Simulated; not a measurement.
# Cd3TeSe2: a closer look at a trial structure

This session takes a relaxed cell of Cd3TeSe2 and sets out to get the carriers' masses.

Method: DFT PBE, scalar-relativistic, plane waves, PAW.

### 1 The starting structure

Symmetry: P6_3mc, No. 186, hexagonal system. Conventional cell: a = 4.482 Å, b = 4.482 Å, c = 21.979 Å, α = 90.00°, β = 90.00°, γ = 120.00°. Around Cd (site symmetry 3m) lie 1 Se at 2.68 Å and 3 Te at 2.81 Å. Cd (site symmetry 3m) is surrounded by 3 Se at 2.72 Å and 1 Te at 2.87 Å. Cd (site symmetry 3m) is surrounded by 4 Se at 2.69 to 2.72 Å. Te (site symmetry 3m) has 4 Cd at 2.81 to 2.87 Å in its first shell of neighbours. Around Se (site symmetry 3m) lie 4 Cd at 2.68 to 2.72 Å. Se (site symmetry 3m) is surrounded by 4 Cd at 2.69 to 2.72 Å.

As a file:

```cif
data_structure
_symmetry_space_group_name_H-M 'P 1'
_symmetry_Int_Tables_number 1
_cell_length_a 4.4815
_cell_length_b 4.4815
_cell_length_c 21.9786
_cell_angle_alpha 90.000
_cell_angle_beta 90.000
_cell_angle_gamma 120.000
_cell_volume 382.28
loop_
_atom_site_label
_atom_site_type_symbol
_atom_site_fract_x
_atom_site_fract_y
_atom_site_fract_z
_atom_site_occupancy
Cd1 Cd 0.33333 0.66667 0.00702 1
Cd2 Cd 0.33333 0.66667 0.32656 1
Cd3 Cd 0.33333 0.66667 0.66650 1
Cd4 Cd 0.66667 0.33333 0.16650 1
Cd5 Cd 0.66667 0.33333 0.50702 1
Cd6 Cd 0.66667 0.33333 0.82656 1
Te1 Te 0.33333 0.66667 0.45699 1
Te2 Te 0.66667 0.33333 0.95698 1
Se1 Se 0.33333 0.66667 0.12900 1
Se2 Se 0.33333 0.66667 0.78894 1
Se3 Se 0.66667 0.33333 0.28893 1
Se4 Se 0.66667 0.33333 0.62900 1
```

It is the end of an earlier relaxation with the same method, from a generated guess; it needn't be the stable form of this composition. At a tolerance of 0.02 Å it has space group P6_3mc (No. 186); it has 31.86 Å³/atom, an uncorrected energy of -0.56 eV/atom over the elements and, on its mesh, gap 0.12 eV.

### 2 Band edges anywhere in the zone

Input file input.yaml:

```yaml
crystal:
  lattice:
    - [4.481518195, 0.0, 0.0]
    - [-2.2407590975, 3.8811086044, 0.0]
    - [0.0, 0.0, 21.9785877]
  atoms:
    - { symbol: Cd, position: [0.3333333333, 0.6666666667, 0.007022] }
    - { symbol: Cd, position: [0.3333333333, 0.6666666667, 0.326562] }
    - { symbol: Cd, position: [0.3333333333, 0.6666666667, 0.666497] }
    - { symbol: Cd, position: [0.6666666667, 0.3333333333, 0.166497] }
    - { symbol: Cd, position: [0.6666666667, 0.3333333333, 0.507022] }
    - { symbol: Cd, position: [0.6666666667, 0.3333333333, 0.826562] }
    - { symbol: Te, position: [0.3333333333, 0.6666666667, 0.456985] }
    - { symbol: Te, position: [0.6666666667, 0.3333333333, 0.956985] }
    - { symbol: Se, position: [0.3333333333, 0.6666666667, 0.129] }
    - { symbol: Se, position: [0.3333333333, 0.6666666667, 0.788935] }
    - { symbol: Se, position: [0.6666666667, 0.3333333333, 0.288935] }
    - { symbol: Se, position: [0.6666666667, 0.3333333333, 0.629] }
basis:
  ecutwfc: 420
kpoints:
  mp_grid: { grid: [12, 12, 2] }
  band_path: { path: [VBM, CBM], npoints: 2 }
hamiltonian:
  xc: pbe
scf:
  occupations: { method: gaussian, width: 0.01 }
output:
  forces: false
  stress: false
  eigenvalues: true
checkpoint:
  read: start.run
  write: ck
  compress: false
  write_wavefunctions: false
  write_every: 100000
```

Started as:

```
> dft run input.yaml --threads 4 --pin off --max-ram 8192MiB --backend cpu --events-out ev --progress --plain --runs-dir out
```

What it wrote:

```text
Warning: checkpoint.read: basis.xc_grid differs: saved 2, current 1 (points along each axis for each point of the dense box; where the key is left out runs that use forces, runs that use the stress, dielectric runs by a finite field, finite-displacement phonons, runs of phonons.displacement_patterns under a GGA or a meta-GGA, phonons by method: dfpt, dielectric runs by the response, runs on support functions, runs on PAW files under a meta-GGA or a hybrid on one, runs at kind: all_electron or under a hybrid on a GGA, runs under a text's formulas of a gradient, and runs on PAW files that evaluate rPW86 or Becke's exchange or LYP's correlation can take a finer level, which can go by the root key accuracy; a number is taken as typed: the saved number, typed, holds this deck to the state's level, where the deck is accepted there); the SCF iterates at this deck's level from the saved density; a trajectory continued from that state goes on on another energy surface; basis.xc_grid: 2, typed and accepted, keeps it on the saved one
Warning: RAYON_NUM_THREADS=4 ignored (pool sized by the plan → 4); use --threads N
Engine: dft, aarch64-unknown-linux-gnu
Pseudopotentials: kind: paw
Pseudopotential: Cd, paw, valence charge 20, recommended cutoff 420 eV (normal), Cd.paw
Pseudopotential: Te, paw, valence charge 16, recommended cutoff 420 eV (normal), Te.paw
Pseudopotential: Se, paw, valence charge 16, recommended cutoff 420 eV (normal), Se.paw
Functional definition: PBE
  parameter kappa = 0.804
  parameter beta = 0.06672455060314922
  exchange = pbe_x(kappa = kappa, mu = beta*pi^2/3)
  correlation = pbe_c(beta = beta)
Crystal: 12 atoms, lattice volume = 382.279 Å³
Basis set: ecut = 420 eV, 7459 PW (Γ)
Bands: 130, of which v1, the nominal top of the filled ones, is band 108 counted from 1 (107 counted from 0)
Symmetry: 12 space group operations
Space group: P63mc (ITA 186), of the structure as read, at distance tolerance 7.3e-5 Å
k-points: 38 of 288
Non-local potential: Cd, projectors of the file, l = 0: 3, l = 1: 2, l = 2: 2, l = 3: 1
Non-local potential: Te, projectors of the file, l = 0: 2, l = 1: 2, l = 2: 2, l = 3: 2
Non-local potential: Se, projectors of the file, l = 0: 2, l = 1: 2, l = 2: 3, l = 3: 1
PAW form: soft (Blöchl's): semilocal exchange-correlation on the pseudo side does not see the compensation charge
PAW one-centre angular grid: Cd, 590 points (default); XC on 64 Gauss nodes
PAW one-centre angular grid: Te, 590 points (default); XC on 64 Gauss nodes
PAW one-centre angular grid: Se, 590 points (default); XC on 64 Gauss nodes
Initial density: read from a saved state, or passed on in memory by an earlier SCF of this step, an earlier step, the calling program or the single point that the run made first
Initial wavefunctions: pseudopotential atomic-orbital guess
Functional: x = pbe(κ = 0.804, μ = 0.2195149727645171), c = pbe(β = 0.06672455060314922)
iter 1 solved again at ethr=8.98e-8 eV; its pass at ethr=3.10e-3 eV (dr2=1.94e-4 eV) is discarded
SCF iter   1: F=—  HF=-85369.660706 eV  |F-HF|=—  |Δ(HF+E_count)|=         —  Δρ=1.95e-6  dr2=1.91e-8  ethr=8.98e-8  ⟨swp⟩=4.1  Hψ=32561  notcnv=0
eigensolver tolerance schedule: the retry pair's looser diagonalisation over-reported the residual by 10174.73 of it (diagonalisation noise at 0.42 of the residual, at the tolerance the schedule requests for it); recorded, not acted on — ethr = c·dr2/N_el stays at c = 1.0e-1
preconditioner: auto → Resta (q_TF=auto, 2.481 Å⁻¹)  ε∞=4.0  [insulator: Δε(μ)=0.122 eV  Ē_g=11.409 eV  σ=0.010 eV  W_gap=1.00  n_scr=94 (ndim 8)  ℏωp=19.7 eV  f_vac=0.209  D(μ)=0.00/eV (n_scr^D=0)  ε∞_Penn≈4.0]
SCF iter   2: F=—  HF=-85369.660962 eV  |F-HF|=—  |Δ(HF+E_count)|=   2.56e-4  Δρ=1.15e-6  dr2=7.22e-9  ethr=8.82e-12  ⟨swp⟩=6.1  Hψ=17703  notcnv=0
SCF iter   3: F=-85369.660962 eV  HF=-85369.660962 eV  |F-HF|=4.86e-9  |Δ(HF+E_count)|=   1.74e-8  Δρ=5.81e-7  dr2=2.11e-9  ethr=3.34e-12  ⟨swp⟩=1.0  Hψ=11978  notcnv=0
SCF 1 converged in 3 iterations: F = -85369.660962 eV  dr2 = 2.11e-9
NSCF: frozen V_eff on 28 k-points
NSCF: frozen V_eff on 28 k-points
NSCF: frozen V_eff on 6 k-points
NSCF: frozen V_eff on 3 k-points
NSCF: frozen V_eff on 3 k-points
NSCF: frozen V_eff on 3 k-points
NSCF: frozen V_eff on 3 k-points
NSCF: frozen V_eff on 3 k-points
NSCF: frozen V_eff on 3 k-points
NSCF: frozen V_eff on 3 k-points
SCF converged after 3 iterations
Free energy (F): -85369.660962 eV
Harris-Foulkes:  -85369.660962 eV  (|F-HF|=4.86e-9)
Internal energy: -85369.660962 eV  (E = F + TS)
E sigma→0 (E₀):  -85369.660962 eV
Fermi energy:    7.047713 eV
--- Per-component energies (eV) ---
  E_band       = -5285.238123
  E_kinetic    = 3859.934385
  E_local      = -37418.547242  (includes V_loc(G=0)·N_el)
  E_nonlocal   = -2801.582523
  E_hartree    = 18065.396997
  E_xc         = -1722.783943
  E_vxc        = -1926.526817  (∫ρ·V_xc dr)
  E_paw        = -41472.135843  (= ΣΔE_a)
  E_vpaw       = -3129.309431  (= ΣTr[D̂ρ^β])
  E_aug_tail   = -0.002688  (compensation charges beyond the density's cutoff)
  E_ewald      = -23879.940106
  E_smearing   = -0.000000  (= −TS)
  E_closure    = 0.000000  (closes the sum)
  Σ components = -85369.660962   (vs F -85369.660962, Δ=0.00e0)
--- Band table (eV; the first three rows and the last of 38) ---
  k-point 0: bands = ["-95.0792", "-95.0792", "-95.0429", "-95.0429", "-94.9669", "-94.9669", "-56.1564", "-56.1564", "-56.1406", "-56.1406", "-56.1406", "-56.1406", "-56.1113", "-56.1113", "-56.1113", "-56.1113", "-56.1107", "-56.1106", "-56.0360", "-56.0360", "-56.0360", "-56.0360", "-56.0214", "-56.0214", "-40.0572", "-40.0572", "-40.0572", "-40.0572", "-40.0513", "-40.0513", "-40.0507", "-40.0507", "-40.0507", "-40.0507", "-40.0371", "-40.0371", "-40.0371", "-40.0371", "-40.0293", "-40.0293", "-40.0293", "-40.0293", "-40.0293", "-40.0293", "-28.8912", "-28.8912", "-28.8822", "-28.8822", "-28.8822", "-28.8822", "-28.8616", "-28.8616", "-28.8616", "-28.8616", "-5.6361", "-5.6290", "-5.4689", "-5.4609", "-3.8206", "-3.8201", "-1.2224", "-1.2224", "-1.2214", "-1.2214", "-1.2038", "-1.1923", "-1.1923", "-1.1898", "-1.1898", "-1.1588", "-1.1027", "-1.0914", "-1.0914", "-1.0897", "-1.0897", "-0.9758", "-0.9758", "-0.9734", "-0.9734", "-0.9383", "-0.9383", "-0.9356", "-0.9356", "-0.9096", "-0.8662", "-0.8662", "-0.8661", "-0.8661", "-0.8525", "-0.6609", "2.6036", "3.3326", "3.3706", "4.9481", "4.9905", "5.8231", "5.8231", "5.8664", "5.8664", "6.1481", "6.1481", "6.2192", "6.2192", "6.5776", "6.9564", "6.9564", "6.9865", "6.9865", "7.1083", "8.2900", "8.3105", "8.4868", "9.2314", "9.2942", "11.5487", "12.0821", "12.0821", "12.2005", "12.2005", "12.2113", "12.2891", "12.3146", "12.3146", "12.7311", "12.7311", "12.8356", "12.8356", "12.9042", "13.1771", "13.1923"]
  k-point 1: bands = ["-95.0792", "-95.0792", "-95.0429", "-95.0429", "-94.9669", "-94.9669", "-56.1564", "-56.1564", "-56.1406", "-56.1406", "-56.1406", "-56.1406", "-56.1113", "-56.1113", "-56.1113", "-56.1113", "-56.1107", "-56.1107", "-56.0360", "-56.0360", "-56.0360", "-56.0360", "-56.0214", "-56.0214", "-40.0572", "-40.0572", "-40.0572", "-40.0572", "-40.0513", "-40.0513", "-40.0507", "-40.0507", "-40.0507", "-40.0507", "-40.0371", "-40.0371", "-40.0371", "-40.0371", "-40.0293", "-40.0293", "-40.0293", "-40.0293", "-40.0293", "-40.0293", "-28.8912", "-28.8912", "-28.8822", "-28.8822", "-28.8822", "-28.8822", "-28.8616", "-28.8616", "-28.8616", "-28.8616", "-5.6327", "-5.6327", "-5.4648", "-5.4648", "-3.8204", "-3.8204", "-1.2219", "-1.2219", "-1.2219", "-1.2219", "-1.1910", "-1.1910", "-1.1910", "-1.1910", "-1.1893", "-1.1893", "-1.0906", "-1.0906", "-1.0906", "-1.0906", "-1.0265", "-1.0265", "-0.9747", "-0.9747", "-0.9747", "-0.9747", "-0.9369", "-0.9369", "-0.9369", "-0.9369", "-0.8662", "-0.8662", "-0.8662", "-0.8662", "-0.7288", "-0.7288", "2.8082", "2.8082", "4.1051", "4.1051", "5.8428", "5.8428", "5.8428", "5.8428", "5.8741", "5.8741", "6.1852", "6.1852", "6.1852", "6.1852", "6.9718", "6.9718", "6.9718", "6.9718", "7.7444", "7.7444", "8.4547", "8.4547", "9.2843", "9.2843", "11.8332", "11.8332", "12.1193", "12.1193", "12.1193", "12.1193", "12.4890", "12.4890", "12.4890", "12.4890", "12.5065", "12.5065", "13.0689", "13.0689", "13.0689", "13.0689"]
  k-point 2: bands = ["-95.0792", "-95.0792", "-95.0429", "-95.0429", "-94.9669", "-94.9669", "-56.1564", "-56.1564", "-56.1406", "-56.1406", "-56.1406", "-56.1406", "-56.1113", "-56.1113", "-56.1113", "-56.1113", "-56.1107", "-56.1107", "-56.0361", "-56.0361", "-56.0361", "-56.0360", "-56.0214", "-56.0214", "-40.0572", "-40.0572", "-40.0572", "-40.0572", "-40.0513", "-40.0513", "-40.0507", "-40.0507", "-40.0507", "-40.0507", "-40.0371", "-40.0371", "-40.0371", "-40.0371", "-40.0293", "-40.0293", "-40.0293", "-40.0293", "-40.0293", "-40.0293", "-28.8912", "-28.8912", "-28.8822", "-28.8822", "-28.8822", "-28.8822", "-28.8616", "-28.8616", "-28.8616", "-28.8616", "-5.6208", "-5.6141", "-5.4585", "-5.4509", "-3.8018", "-3.8013", "-1.2158", "-1.2145", "-1.2130", "-1.2129", "-1.1970", "-1.1879", "-1.1848", "-1.1820", "-1.1808", "-1.1484", "-1.0965", "-1.0856", "-1.0837", "-1.0837", "-1.0773", "-0.9797", "-0.9757", "-0.9732", "-0.9731", "-0.9529", "-0.9391", "-0.9380", "-0.9352", "-0.8885", "-0.8753", "-0.8694", "-0.8659", "-0.8656", "-0.8250", "-0.6491", "2.6404", "3.3387", "3.3780", "4.8167", "4.8915", "5.5805", "5.6211", "5.7490", "5.7560", "5.7964", "6.0859", "6.1008", "6.1664", "6.4290", "6.5569", "6.6489", "6.8838", "6.9200", "7.6786", "8.5411", "8.5695", "8.7745", "9.5175", "9.6204", "11.4867", "11.7750", "11.8616", "12.1462", "12.1814", "12.2870", "12.3174", "12.3831", "12.4399", "12.4994", "12.5974", "12.8876", "12.9769", "13.0448", "13.1685", "13.3503"]
  k-point 37: bands = ["-95.0792", "-95.0792", "-95.0429", "-95.0429", "-94.9669", "-94.9669", "-56.1564", "-56.1564", "-56.1407", "-56.1407", "-56.1407", "-56.1407", "-56.1113", "-56.1113", "-56.1113", "-56.1113", "-56.1106", "-56.1106", "-56.0361", "-56.0361", "-56.0361", "-56.0361", "-56.0214", "-56.0214", "-40.0573", "-40.0573", "-40.0572", "-40.0572", "-40.0513", "-40.0513", "-40.0507", "-40.0507", "-40.0507", "-40.0507", "-40.0371", "-40.0371", "-40.0371", "-40.0371", "-40.0293", "-40.0293", "-40.0293", "-40.0293", "-40.0293", "-40.0293", "-28.8908", "-28.8908", "-28.8824", "-28.8824", "-28.8822", "-28.8822", "-28.8612", "-28.8612", "-28.8612", "-28.8612", "-5.3469", "-5.3469", "-5.3236", "-5.3236", "-3.5086", "-3.5086", "-1.1528", "-1.1528", "-1.1110", "-1.1110", "-1.1001", "-1.1001", "-1.0847", "-1.0847", "-1.0408", "-1.0408", "-1.0163", "-1.0163", "-0.9899", "-0.9899", "-0.9750", "-0.9750", "-0.9502", "-0.9502", "-0.9420", "-0.9420", "-0.8959", "-0.8959", "-0.8820", "-0.8820", "-0.6358", "-0.6358", "-0.5923", "-0.5923", "-0.3892", "-0.3892", "2.7707", "2.7707", "2.9356", "2.9356", "3.0664", "3.0664", "3.9523", "3.9523", "4.4705", "4.4705", "5.0559", "5.0559", "5.0866", "5.0866", "5.1665", "5.1665", "5.7000", "5.7000", "10.0144", "10.0144", "10.6052", "10.6052", "10.8553", "10.8553", "10.8579", "10.8579", "12.2404", "12.2404", "12.4123", "12.4123", "12.6758", "12.6758", "13.3302", "13.3302", "13.3503", "13.3503", "14.2264", "14.2264", "14.4141", "14.4141"]
```

It took 2.2 min on 4 threads of Arm Neoverse V1, shared host; peak memory 1.9 GiB.

start.run is the saved state of the run that this one goes on from.

[end of part 1 of 2]
